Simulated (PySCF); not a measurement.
# BH3O3 (boric acid) at 5 levels

Wanted: a comparison of 5 runs (HF/def2-SVP, B3LYP/6-31G*, PBE0/def2-SVP, BP86/def2-TZVP, CCSD/def2-SVP) of BH3O3 (boric acid). Input form: a Python script.

The calculation is run with PySCF 2.14.0.

**1. The system as given**

BH3O3 has 7 atoms, charge 0, and is taken as a singlet. As SMILES, `OB(O)O`. The shape is that of a PBE0-D4/def2-TZVP optimisation. This is a higher conformer, about 20 kJ/mol above the lowest found by a separate search.

Bond lengths: O1–B2 1.367 Å, B2–O3 1.360 Å, B2–O4 1.376 Å, O1–H5 0.957 Å, O3–H6 0.959 Å, O4–H7 0.957 Å. Angles: O1–B2–O3 116.5°, O1–B2–O4 125.2°, O3–B2–O4 118.3°, B2–O1–H5 115.3°, B2–O3–H6 111.6°, B2–O4–H7 115.8°.

**2. Energy and gradient at HF/def2-SVP (run 1)**

input.xyz reads:

```xyz
7

O     -1.109700     0.802600     0.321900
B     -0.012200    -0.006800     0.228700
O      0.501200    -0.469300     1.400100
O      0.600700    -0.381300    -0.945400
H     -1.457400     1.118600    -0.511500
H      1.266800    -1.028200     1.254500
H      0.210500    -0.035700    -1.748300
```

job.py reads:

```python
import pyscf.grad
from pyscf import gto, scf

system = gto.Mole()
system.atom = 'input.xyz'
system.max_memory = 1860
system.basis = 'def2-svp'
system.verbose = 3
system.build()

calc0 = scf.RHF(system)
calc0.conv_tol = 1e-10
calc0.kernel()
if not calc0.converged:
    calc0 = calc0.newton().run(calc0.mo_coeff, calc0.mo_occ)

e_final = calc0.e_tot
print('Final energy', e_final)
grad = calc0.Gradients().kernel()
calc0.analyze()
```

Launch:

```sh
$ OMP_NUM_THREADS=1 python job.py
```

Standard output:

```text
converged SCF energy = -250.994990475422
[... 19 lines left out ...]
MO #8   energy= -0.787532053000549 occ= 2
[... 8 lines left out ...]
MO #17  energy= 0.147354774428694  occ= 0
[... 8 lines left out ...]
MO #26  energy= 0.693459287418375  occ= 0
[... 8 lines left out ...]
MO #35  energy= 1.24509238467481   occ= 0
[... 8 lines left out ...]
MO #44  energy= 1.60087443959492   occ= 0
[... 8 lines left out ...]
MO #53  energy= 2.24434620412878   occ= 0
[... 8 lines left out ...]
MO #62  energy= 3.43084370705772   occ= 0
[... 8 lines left out ...]
MO #71  energy= 4.26296794527114   occ= 0
[... 8 lines left out ...]
Dipole moment(X, Y, Z, Debye):  0.00236,  0.23146, -3.37213
```

Wall time 8.1 s (1 thread of Intel Xeon at 2.70GHz, shared host); peak memory 0.14 GiB.

**3. Energy and forces at B3LYP/6-31G(d) (Cartesian functions) (run 2)**

calc.py reads:

```python
import pyscf.grad
from pyscf import gto, dft

mol = gto.M(
    atom='''
O   -1.109700   0.802600   0.321900
B   -0.012200  -0.006800   0.228700
O    0.501200  -0.469300   1.400100
O    0.600700  -0.381300  -0.945400
H   -1.457400   1.118600  -0.511500
H    1.266800  -1.028200   1.254500
H    0.210500  -0.035700  -1.748300
''',
    charge=0,
    cart=True,
    verbose=4,
    max_memory=1860,
    basis='6-31g*',
)

calc0 = dft.RKS(mol)
calc0.xc = 'b3lyp'
calc0.grids.level = 5
calc0.conv_tol = 1e-10
calc0.kernel()
if not calc0.converged:
    calc0 = calc0.newton().run(calc0.mo_coeff, calc0.mo_occ)

e_tot = calc0.e_tot
print('E(%s) = %.9f' % ('B3LYP', e_tot))
grad = calc0.Gradients().kernel()
calc0.analyze()
```

Launch:

```sh
$ OMP_NUM_THREADS=1 python calc.py
```

Standard output:

```text
PySCF version 2.14.0

[... 76 lines left out ...]
converged SCF energy = -252.466374578781
[... 26 lines left out ...]
MO #3   energy= -19.142148659431   occ= 2
[... 8 lines left out ...]
MO #12  energy= -0.399511771827085 occ= 2
[... 8 lines left out ...]
MO #21  energy= 0.209938220867397  occ= 0
[... 8 lines left out ...]
MO #30  energy= 0.844752895843665  occ= 0
[... 8 lines left out ...]
MO #39  energy= 1.21433465438098   occ= 0
[... 8 lines left out ...]
MO #48  energy= 1.73395378273237   occ= 0
[... 8 lines left out ...]
MO #57  energy= 2.43967546142711   occ= 0
[... 8 lines left out ...]
MO #66  energy= 4.02222911275175   occ= 0
[... 76 lines left out ...]
Dipole moment(X, Y, Z, Debye):  0.01301,  0.20662, -3.12705
```

Run time: 27 s. Hardware: 1 thread of Intel Xeon at 2.70GHz, shared host; peak memory 0.66 GiB.

Runs 3 to 4 aren't shown in full; the table further down has their settings and results.

**4. The energy at CCSD/def2-SVP (run 5)**

input.py reads:

```python
# OB(O)O
from pyscf import gto, scf, cc

system = gto.M(
    atom=[
    ('O', (-1.109700, 0.802600, 0.321900)),
    ('B', (-0.012200, -0.006800, 0.228700)),
    ('O', (0.501200, -0.469300, 1.400100)),
    ('O', (0.600700, -0.381300, -0.945400)),
    ('H', (-1.457400, 1.118600, -0.511500)),
    ('H', (1.266800, -1.028200, 1.254500)),
    ('H', (0.210500, -0.035700, -1.748300)),
],
    max_memory=1860,
    basis='def2-svp',
    spin=0,
    verbose=4,
)

mf = scf.RHF(system)
mf.conv_tol = 1e-10
mf.kernel()
if not mf.converged:
    mf = mf.newton().run(mf.mo_coeff, mf.mo_occ)

mycc = cc.CCSD(mf, frozen=4)
mycc.kernel()
e_tot = mycc.e_tot
print('E = %.10f Eh' % e_tot)
mf.analyze()
```

Launch:

```sh
$ OMP_NUM_THREADS=1 python input.py
```

Standard output:

```text
PySCF version 2.14.0

[... 97 lines left out ...]
MO #1   energy= -20.5687820143746  occ= 2
[... 9 lines left out ...]
MO #11  energy= -0.626557836902871 occ= 2
[... 9 lines left out ...]
MO #21  energy= 0.279424033067714  occ= 0
[... 9 lines left out ...]
MO #31  energy= 1.14697917074919   occ= 0
[... 9 lines left out ...]
MO #41  energy= 1.49179463521945   occ= 0
[... 9 lines left out ...]
MO #51  energy= 1.9393789987647    occ= 0
[... 9 lines left out ...]
MO #61  energy= 3.31686641689042   occ= 0
[... 9 lines left out ...]
MO #71  energy= 4.26296794527114   occ= 0
[... 81 lines left out ...]
Dipole moment(X, Y, Z, Debye):  0.00236,  0.23146, -3.37213
```

Wall time 11 s (1 thread of Intel Xeon at 2.70GHz, shared host); peak memory 0.29 GiB.

**5. The series**

| run | level | Cartesian functions | integration grid | energy (Eh) | dipole moment (D) of the reference | HOMO energy (eV) | LUMO energy (eV) | wall time |
| --- | --- | --- | --- | --- | --- | --- | --- | --- |
| 1 | HF/def2-SVP | no | – | -250.994990 | 3.38 | -13.48 | 4.01 | 8.1 s |
| 2 | B3LYP/6-31G* (Cartesian functions) | yes | 5 | -252.466375 | 3.13 | -8.32 | 1.05 | 27 s |
| 3 | PBE0/def2-SVP | no | 5 | -252.021850 | 3.13 | -8.81 | 0.94 | 27 s |
| 4 | BP86/def2-TZVP | no | 5 | -252.594517 | 2.94 | -7.55 | -0.61 | 98 s |
| 5 | CCSD/def2-SVP | no | – | -251.651506 | 3.38 | -13.48 | 4.01 | 11 s |

**6. Outcome**

| quantity | value |
| --- | --- |
| run 5: total energy | -251.65151 Eh |
| run 5: dipole moment (Hartree–Fock density) | 3.38 D |
| run 5: HOMO energy (Hartree–Fock orbitals) | -13.48 eV |
| run 5: LUMO energy (Hartree–Fock orbitals) | 4.01 eV |
| run 5: HOMO–LUMO gap (Hartree–Fock orbitals) | 17.49 eV |
| run 5: correlation energy (4 core orbitals frozen) | -656.5 mEh |
| run 5: T1 diagnostic | 0.012 |

What this shows: Over runs 1, 2, 3, 4 the dipole moment (its size) runs from 2.94 D (BP86/def2-TZVP) to 3.38 D (HF/def2-SVP). The two ends differ in method and basis. Over runs 1, 2, 3, 4 the HOMO–LUMO gap runs from 6.93 eV (BP86/def2-TZVP) to 17.49 eV (HF/def2-SVP). Totals of different functionals can't be ranked against each other. All runs together took 2.8 min, the longest 98 s.
